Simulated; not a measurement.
# interstitial B in Si: molecular dynamics, part 2 of 3

The plan is to see whether the interstitial stays in its void or moves on. The start is relaxed first. Runs: 150 steps of 1 fs at constant energy, with velocities drawn for 3000 K; 100 steps of 1 fs under a Langevin thermostat at 2100 K. The host cell (diamond) has 16 atoms; the extra atom is the last.

DFT PBE, plane waves, PAW, scalar-relativistic, collinear spin. Earlier steps stand in the parts before.

### Step 6. The trajectory

The trajectory, every 8 steps (energies from step 0); msd is the mean square displacement from the start, the centre of mass held:

| time (fs) | T (K) | potential energy change (meV/atom) | total energy change (meV/atom) | msd Si (Å²) | msd B (Å²) |
| --- | --- | --- | --- | --- | --- |
| 0.0 | 3000 | 0.0 | 0.00 | 0.000 | 0.000 |
| 8.0 | 2267 | 89.4 | 0.17 | 0.015 | 0.004 |
| 16.0 | 1277 | 210.0 | 0.37 | 0.048 | 0.020 |
| 24.0 | 1360 | 199.7 | 0.24 | 0.077 | 0.068 |
| 32.0 | 1728 | 154.9 | 0.17 | 0.106 | 0.156 |
| 40.0 | 1752 | 152.0 | 0.20 | 0.142 | 0.221 |
| 48.0 | 1503 | 182.4 | 0.22 | 0.187 | 0.209 |
| 56.0 | 1113 | 229.8 | 0.25 | 0.237 | 0.153 |
| 64.0 | 814 | 266.3 | 0.28 | 0.283 | 0.095 |
| 72.0 | 790 | 269.1 | 0.27 | 0.320 | 0.050 |
| 80.0 | 941 | 250.7 | 0.24 | 0.347 | 0.020 |
| 88.0 | 1010 | 242.3 | 0.21 | 0.368 | 0.015 |
| 96.0 | 850 | 261.8 | 0.24 | 0.384 | 0.039 |
| 104.0 | 700 | 280.1 | 0.29 | 0.393 | 0.055 |
| 112.0 | 856 | 261.1 | 0.22 | 0.394 | 0.030 |
| 120.0 | 935 | 251.4 | 0.22 | 0.389 | 0.011 |
| 128.0 | 836 | 263.5 | 0.24 | 0.381 | 0.017 |
| 136.0 | 725 | 277.1 | 0.27 | 0.369 | 0.040 |
| 144.0 | 809 | 266.9 | 0.28 | 0.349 | 0.082 |
| 150.0 | 1023 | 240.7 | 0.24 | 0.330 | 0.123 |

time (fs), T (K) and a bar:
```
      0.0       3000 ##############################
      7.0       2416 ######################
     13.0       1544 ###########
     20.0       1206 #######
     26.0       1468 ##########
     33.0       1752 ##############
     39.0       1767 ##############
     46.0       1584 ############
     52.0       1314 ########
     59.0        975 ####
     65.0        795 #
     72.0        790 #
     78.0        901 ###
     85.0       1009 ####
     91.0        975 ####
     98.0        791 #
    104.0        700 
    111.0        831 ##
    117.0        935 ###
    124.0        896 ###
    130.0        803 #
    137.0        720 
    143.0        782 #
    150.0       1023 ####
```

Pair distribution over the second half of the run:

| r (Å) | g Si–Si | g Si–B |
| --- | --- | --- |
| 0.68 | 0.00 | 0.00 |
| 0.84 | 0.00 | 0.00 |
| 1.00 | 0.00 | 0.00 |
| 1.16 | 0.00 | 0.00 |
| 1.32 | 0.00 | 0.00 |
| 1.48 | 0.00 | 0.00 |
| 1.64 | 0.00 | 0.00 |
| 1.80 | 0.00 | 0.06 |
| 1.96 | 0.00 | 1.59 |
| 2.12 | 0.23 | 3.28 |
| 2.28 | 2.01 | 2.53 |
| 2.44 | 3.02 | 1.79 |
| 2.60 | 1.52 | 1.58 |
| 2.76 | 0.53 | 0.71 |
| 2.92 | 0.18 | 0.81 |
| 3.08 | 0.26 | 2.15 |

First peaks of g(r) (not always the tallest), and, where a minimum follows, the mean number of second-named atoms round a first-named one up to the next minimum:

| pair | peak (Å) | height | minimum (Å) | neighbours |
| --- | --- | --- | --- | --- |
| Si–Si | 2.44 | 3.0 | - | - |
| Si–B | 2.12 | 3.3 | 2.84 | 0.4 |

Maxima of the velocity power spectrum (cm⁻¹, relative height; resolution about 440 cm⁻¹): 280 (100).

### Step 7. Frames from the trajectory

Positions (Å) and forces (eV/Å):

```xyz
17
Lattice="0.000 5.430 5.430 5.430 0.000 5.430 5.430 5.430 0.000" Properties=species:S:1:pos:R:3:forces:R:3 pbc="T T T" time_fs=25.0 T=1414 dE=3.2841
Si    0.001    0.125    0.022   -0.544    0.004   -0.288
Si    1.085    1.587    1.261    2.453   -0.235    1.365
Si    2.721    2.428   -0.189    1.740   -1.099    1.335
Si    4.190    4.268    1.372   -1.782   -1.000    0.727
Si    2.735    0.077    2.719   -1.613    1.269    0.997
Si    4.227    1.454    4.069   -1.490    0.845   -0.164
Si    5.469    2.652    2.466    0.468   -0.082    0.003
Si    6.989    3.980    4.274    0.134    0.974   -2.712
Si   -0.097    2.754    2.881    1.716   -0.540    0.220
Si    1.200    4.085    4.268    0.947    0.076   -0.763
Si    2.564    5.435    2.890   -0.799   -0.028   -1.699
Si    4.304    6.479    3.824   -0.467   -0.669    2.349
Si    2.695    2.977    5.586    0.037   -2.736   -1.421
Si    3.938    3.928    7.139    0.451    1.827   -1.659
Si    5.392    5.000    5.372   -1.032    1.575    1.285
Si    6.833    6.654    6.523   -0.307   -0.488    0.609
B     6.682    7.245    9.286    0.088    0.305   -0.184
17
Lattice="0.000 5.430 5.430 5.430 0.000 5.430 5.430 5.430 0.000" Properties=species:S:1:pos:R:3:forces:R:3 pbc="T T T" time_fs=50.0 T=1412 dE=3.2879
Si   -0.106    0.251    0.013    0.235    0.371    0.817
Si    1.279    1.764    1.355   -0.004   -1.319   -0.653
Si    3.000    2.123   -0.193   -0.995    1.753   -0.138
Si    4.018    4.219    1.451   -0.134   -0.358   -0.903
Si    2.469    0.434    2.893    1.093   -0.458   -0.448
Si    4.150    1.733    4.028    0.511   -0.595   -0.654
Si    5.603    2.683    2.195   -0.066   -0.051    0.661
Si    7.223    3.947    4.027   -1.326   -0.908    1.118
Si    0.046    2.729    3.035   -1.392   -0.294   -0.433
Si    1.242    4.148    4.323    0.337    0.185    0.232
Si    2.369    5.395    2.719    0.671    0.339    1.110
Si    4.375    6.134    3.948   -0.941    1.546   -1.501
Si    2.721    2.781    5.511    0.036    0.581    0.793
Si    3.894    4.130    7.212   -0.972   -0.825    0.724
Si    5.203    4.929    5.594    2.681   -0.538   -0.653
Si    6.820    6.461    6.388   -0.471    0.587   -0.330
B     6.527    7.301    9.231    0.738   -0.015    0.256
17
Lattice="0.000 5.430 5.430 5.430 0.000 5.430 5.430 5.430 0.000" Properties=species:S:1:pos:R:3:forces:R:3 pbc="T T T" time_fs=75.0 T=839 dE=4.4733
Si   -0.168    0.431    0.135    0.437   -0.761   -0.491
Si    1.461    1.732    1.331   -1.942    0.180   -0.136
Si    3.133    2.125   -0.197   -0.249    1.564   -0.075
Si    3.798    4.077    1.373    0.655   -0.009   -0.950
Si    2.390    0.652    3.051    0.811   -1.869    0.440
Si    4.167    1.919    3.861    1.165   -0.492    0.130
Si    5.703    2.731    2.027   -0.419   -0.060    1.241
Si    7.193    3.834    3.941   -0.522    0.576    0.528
Si   -0.009    2.648    3.120   -0.250    0.692   -0.568
Si    1.330    4.223    4.406   -1.355   -0.541    0.368
Si    2.291    5.435    2.706    0.390    0.649    0.684
Si    4.290    6.031    3.884    0.619    0.290    0.057
Si    2.749    2.659    5.565    0.265    1.667    0.400
Si    3.708    4.234    7.340    0.809   -1.436   -0.251
Si    5.425    4.742    5.670   -0.881   -1.002   -1.555
Si    6.753    6.396    6.243    0.665    1.284    0.688
B     6.765    7.285    9.341   -0.200   -0.731   -0.512
17
Lattice="0.000 5.430 5.430 5.430 0.000 5.430 5.430 5.430 0.000" Properties=species:S:1:pos:R:3:forces:R:3 pbc="T T T" time_fs=100.0 T=741 dE=4.6764
Si   -0.170    0.461    0.162   -0.631   -0.810   -0.958
Si    1.331    1.723    1.305    0.589    0.285    1.479
Si    3.173    2.390   -0.236   -0.755   -2.006   -1.190
Si    3.709    3.978    1.142    0.976    2.220    1.408
Si    2.495    0.529    3.251    0.294   -0.244   -1.201
Si    4.389    1.968    3.728   -0.966   -0.945    2.258
Si    5.737    2.776    2.090   -0.022    0.568   -0.426
Si    7.057    3.774    3.945    0.809   -0.312   -1.323
Si   -0.139    2.690    3.089    0.414    0.066   -0.040
Si    1.187    4.201    4.536   -0.256   -0.432   -0.730
Si    2.281    5.566    2.835    0.189   -1.365   -0.960
Si    4.319    6.027    3.816    0.867    0.424    0.955
Si    2.809    2.861    5.705    0.059   -0.141   -1.319
Si    3.645    4.057    7.465    0.770    0.309    0.305
Si    5.556    4.442    5.467   -1.708    1.565    0.615
Si    6.767    6.514    6.196    0.086   -0.764    0.326
B     6.941    7.053    9.241   -0.715    1.580    0.799
17
Lattice="0.000 5.430 5.430 5.430 0.000 5.430 5.430 5.430 0.000" Properties=species:S:1:pos:R:3:forces:R:3 pbc="T T T" time_fs=125.0 T=882 dE=4.3840
Si   -0.246    0.357    0.052    1.074    0.266    1.463
Si    1.258    1.723    1.520    0.737   -1.150   -0.749
Si    3.105    2.383   -0.415   -0.195   -0.354    1.207
Si    3.784    4.216    1.097   -0.366   -0.302    0.281
Si    2.654    0.342    3.230   -0.099    1.055   -0.746
Si    4.463    1.867    3.973   -0.792    0.737   -0.545
Si    5.717    2.887    2.101   -1.005   -0.854   -0.477
Si    7.045    3.742    3.760    0.107    1.782    0.242
Si   -0.148    2.723    3.069    1.118   -1.021    0.619
Si    1.001    4.093    4.526    1.412    0.334   -0.617
Si    2.294    5.536    2.858   -0.026    0.283    0.455
Si    4.484    6.099    3.920   -0.902    0.034   -0.031
Si    2.887    3.060    5.604   -0.293   -0.882   -0.407
Si    3.694    3.941    7.600   -0.811    0.969   -1.135
Si    5.385    4.403    5.334    0.174    0.692    0.561
Si    6.804    6.522    6.228   -0.022   -0.108    0.215
B     6.851    7.216    9.342   -0.110   -1.480   -0.337
17
Lattice="0.000 5.430 5.430 5.430 0.000 5.430 5.430 5.430 0.000" Properties=species:S:1:pos:R:3:forces:R:3 pbc="T T T" time_fs=150.0 T=1023 dE=4.0924
Si   -0.108    0.303    0.162    1.075    0.474    0.167
Si    1.359    1.522    1.605    0.909    0.058   -1.416
Si    2.934    2.271   -0.407   -1.295    0.805    1.185
Si    3.787    4.423    1.168   -1.093   -1.404    0.335
Si    2.800    0.391    3.059    0.115    0.833    0.234
Si    4.382    1.868    4.154    0.576    0.009   -1.459
Si    5.541    2.863    2.037    0.007   -0.629    0.817
Si    7.055    3.901    3.588   -0.747   -0.815    1.035
Si   -0.002    2.601    3.119   -0.566    0.443   -1.080
Si    1.082    4.068    4.409    0.823    0.953    0.140
Si    2.314    5.510    2.923    0.189    0.436   -0.089
Si    4.482    6.190    4.031   -1.547   -0.070   -0.311
Si    2.897    3.087    5.422   -0.339   -0.490    1.462
Si    3.681    3.951    7.536    0.886   -0.955   -1.084
Si    5.212    4.514    5.347    1.309   -0.274    0.548
Si    6.835    6.499    6.304   -0.350    0.159   -0.067
B     6.673    7.045    9.345    0.048    0.467   -0.418
```

On run 1: The temperature starts at 3000 K and averages 856 K in the second half, where it ranges from 700 to 1023 K. The total energy strays from its start by at most 0.37 meV/atom, 0.3 % of the mean kinetic energy, which is good for a step of 1 fs. The farthest move is 1.00 Å against a mean nearest distance of 2.3 Å: a large displacement, and the run is too short to tell whether atoms leave their places. The interstitial B17 strays up to 0.49 Å from where this run began and ends 0.36 Å from it (the host's drift taken out), so it has kept its site.

### Step 8. Run 2

100 steps of 1 fs under a Langevin thermostat at 2100 K, starting from the last frame of an earlier run, with new velocities.

Input file input.yaml:

```yaml
crystal:
  lattice:
    - [0.0, 5.43, 5.43]
    - [5.43, 0.0, 5.43]
    - [5.43, 5.43, 0.0]
  atoms:
    - { symbol: Si, position: [0.05278555, -0.02288705, 0.0030589] }
    - { symbol: Si, position: [0.16277489, 0.13281924, 0.11748544] }
    - { symbol: Si, position: [-0.09854024, 0.02348949, 0.51684464] }
    - { symbol: Si, position: [0.1660656, 0.04899605, 0.64846993] }
    - { symbol: Si, position: [0.05979005, 0.50353331, 0.01221639] }
    - { symbol: Si, position: [0.15101277, 0.61395574, 0.19302077] }
    - { symbol: Si, position: [-0.0589227, 0.43414082, 0.58624161] }
    - { symbol: Si, position: [0.0399413, 0.62077408, 0.67846415] }
    - { symbol: Si, position: [0.52696327, 0.04749419, -0.04796277] }
    - { symbol: Si, position: [0.68087516, 0.13103453, 0.06823863] }
    - { symbol: Si, position: [0.5633468, -0.02512036, 0.45129192] }
    - { symbol: Si, position: [0.52849585, 0.21382403, 0.61153698] }
    - { symbol: Si, position: [0.51673185, 0.48174589, 0.05169413] }
    - { symbol: Si, position: [0.7187894, 0.66905378, 0.00880383] }
    - { symbol: Si, position: [0.42805473, 0.55661228, 0.40319909] }
    - { symbol: Si, position: [0.54951679, 0.61139512, 0.64728758] }
    - { symbol: B, position: [0.89481429, 0.82621956, 0.40268174], spin: 1.0 }
magnetization:
  spin_polarized: true
basis:
  ecutwfc: 420.0
kpoints:
  mp_grid: { grid: [2, 2, 2] }
hamiltonian:
  xc: pbe
  pseudopotentials: { kind: paw, paw: { folder: soft_1 } }
scf:
  occupations: { method: fermi_dirac, width: 0.05 }
  lower_state_search: "off"
md:
  timestep: 1
  n_steps: 100
  ensemble: nvt_langevin
  temperature: 2100.0
  initial_velocities: maxwell_boltzmann
  seed: 111689
  friction: 0.01
```

Run with:

```
$ dft run input.yaml --threads 1 --pin off --max-ram 3072MiB --backend cpu --events-out ev --progress --plain --runs-dir out
```

Output (excerpt; [...] marks lines left out):

```text
Warning: md: disabling space-group detection — thermal motion breaks the input geometry's symmetry, so no spatial operation reduces the k-mesh or symmetrises the density; time reversal is kept, so that k and −k are solved as one point where they differ and the mesh holds both, and exact [...]
Warning: RAYON_NUM_THREADS=1 ignored (pool sized by the plan → 1); use --threads N
[...]
Pseudopotentials: kind: paw
Pseudopotential: Si, paw, valence charge 4, recommended cutoff 420 eV (normal), <dir>
Pseudopotential: B, paw, valence charge 3, recommended cutoff 420 eV (normal), <dir>
Functional definition: PBE
[...]
Crystal: 17 atoms, lattice volume = 320.206 Å³
[...]
WARN: the starting moments were not kept: the SCF closed with an absolute magnetisation of 2.2e-5 μB, where they sum to 1 μB in size (1 site). That is at most 0.1 of that sum. Measured as dr2_m measures the in/out step, that magnetisation stands 1.0e-11 eV from none, at or under the [...]
md step     0: t =     0.00 fs  T =  1976.5 K  F+E_penalty+E_count = -10319.98954331 eV  E_kin = 4.343136 eV  (15 SCF iters)
[...]
Starting moments: Σ|m| = 1 μB on 1 of 17 sites; this step starts from the density that it was given
[...]
SCF iter   1: F=—  HF=-10319.976723 eV  |F-HF|=—  |Δ(HF+E_count)|=         —  Δρ=6.18e-4 (↑6.06e-4 ↓6.18e-4)  dr2=7.00e-3  dr2_m=1.88e-5  M=-0.000 μB ∫|m|=0.006 μB  β_m=0.30  ethr=8.30e-6  ⟨swp⟩=4.4  Hψ=4150  notcnv=0  defer=3
[...]
spin=Collinear: Kerker preconditioning applied to the charge; magnetization (m = ρ↑ − ρ↓) channel mixes plain (no charge-response kernel on spin).
```

### Step 9. The output, continued: dynamics from the last frame of the run before

Output, continued (excerpt; [...] marks lines left out):

```text
SCF iter   2: F=—  HF=-10319.975868 eV  |F-HF|=—  |Δ(HF+E_count)|=   8.55e-4  Δρ=4.55e-4 (↑4.45e-4 ↓4.55e-4)  dr2=3.66e-3  dr2_m=1.11e-5  M=-0.000 μB ∫|m|=0.005 μB  β_m=0.65  ethr=8.30e-6  ⟨swp⟩=1.1  Hψ=826  notcnv=0  defer=1
[...]
md step     1: t =     1.00 fs  T =  1853.8 K  F+E_penalty+E_count = -10319.97499484 eV  E_kin = 4.073512 eV  (7 SCF iters)
[...]
  atom   3  Si    -0.14927002     0.79868007     0.53320122
  atom   4  Si     1.98603462    -0.04886118    -0.15296054
  atom   5  Si    -0.12863415    -1.15269970    -0.73368759
  atom   6  Si     1.62738979    -0.66090326    -0.25749765
  atom   7  Si     0.55143161    -0.84804894    -0.24868465
  atom   8  Si     0.37376856    -0.57140065     0.67016315
[...]
--- MD trajectory: 100 steps, t = 0.0 → 100.0 fs ---
  final state: T = 1459.1 K   F+E_penalty+E_count = -10317.24592715 eV   E_kin = 3.206183 eV
```

Run time: 23 min. Hardware: 1 thread of Arm Neoverse V2, shared host; peak memory 0.69 GiB.

### Step 10. Frames and traces

One step in 4; energies are changes from step 0; msd is the mean square displacement from the start, the centre of mass held:

| time (fs) | T (K) | potential energy change (meV/atom) | msd B (Å²) | msd Si (Å²) |
| --- | --- | --- | --- | --- |
| 0.0 | 1976 | 0.0 | 0.000 | 0.000 |
| 4.0 | 1768 | 10.0 | 0.003 | 0.003 |
| 8.0 | 1740 | 26.2 | 0.011 | 0.010 |
| 12.0 | 1749 | 37.0 | 0.024 | 0.021 |
| 16.0 | 1864 | 37.7 | 0.053 | 0.037 |
| 20.0 | 2090 | 25.5 | 0.098 | 0.056 |
| 24.0 | 2104 | 8.1 | 0.163 | 0.078 |
| 28.0 | 2025 | 1.7 | 0.252 | 0.103 |
| 32.0 | 2083 | 9.3 | 0.357 | 0.130 |
| 36.0 | 2067 | 20.6 | 0.487 | 0.158 |
| 40.0 | 2093 | 28.8 | 0.640 | 0.188 |
| 44.0 | 2115 | 36.1 | 0.779 | 0.217 |
| 48.0 | 2082 | 51.8 | 0.908 | 0.248 |
| 52.0 | 1913 | 70.2 | 0.987 | 0.281 |
| 56.0 | 1864 | 82.2 | 1.062 | 0.313 |
| 60.0 | 1936 | 87.6 | 1.152 | 0.348 |
| 64.0 | 2075 | 86.2 | 1.215 | 0.383 |
| 68.0 | 1830 | 89.3 | 1.281 | 0.416 |
| 72.0 | 1748 | 98.5 | 1.342 | 0.447 |
| 76.0 | 1688 | 117.8 | 1.376 | 0.475 |
| 80.0 | 1559 | 141.8 | 1.414 | 0.499 |
| 84.0 | 1650 | 165.2 | 1.413 | 0.521 |
| 88.0 | 1683 | 178.5 | 1.389 | 0.539 |
| 92.0 | 1406 | 179.0 | 1.379 | 0.550 |
| 96.0 | 1409 | 172.0 | 1.364 | 0.558 |
| 100.0 | 1459 | 161.4 | 1.301 | 0.558 |

time (fs), T (K) and a bar:
```
      0.0       1976 ######################
      4.0       1768 ##############
      9.0       1657 ##########
     13.0       1891 ###################
     17.0       1916 ####################
     22.0       2150 #############################
     26.0       2054 #########################
     30.0       2040 ########################
     35.0       2187 ##############################
     39.0       2175 ##############################
     43.0       2002 #######################
     48.0       2082 ##########################
     52.0       1913 ###################
     57.0       1913 ###################
     61.0       1857 #################
     65.0       2016 #######################
     70.0       1812 ################
     74.0       1708 ############
     78.0       1550 #####
     83.0       1602 #######
     87.0       1572 ######
     91.0       1606 ########
     96.0       1409 
    100.0       1459 ##
```

Pair distribution over the second half of the run:

| r (Å) | g Si–Si | g Si–B |
| --- | --- | --- |
| 0.68 | 0.00 | 0.00 |
| 0.84 | 0.00 | 0.00 |
| 1.00 | 0.00 | 0.00 |
| 1.16 | 0.00 | 0.00 |
| 1.32 | 0.00 | 0.00 |
| 1.48 | 0.00 | 0.00 |
| 1.64 | 0.00 | 0.00 |
| 1.80 | 0.00 | 0.00 |
| 1.96 | 0.00 | 0.50 |
| 2.12 | 0.48 | 2.58 |
| 2.28 | 1.58 | 1.90 |
| 2.44 | 2.60 | 2.32 |
| 2.60 | 1.84 | 0.79 |
| 2.76 | 0.82 | 0.67 |
| 2.92 | 0.61 | 0.88 |
| 3.08 | 0.40 | 0.48 |

First peaks of g(r) (not always the tallest), and, where a minimum follows, the mean number of second-named atoms round a first-named one up to the next minimum:

| pair | peak (Å) | height | minimum (Å) | neighbours |
| --- | --- | --- | --- | --- |
| Si–Si | 2.44 | 2.6 | - | - |
| Si–B | 2.12 | 2.6 | 2.68 | 0.3 |

[end of part 2 of 3]
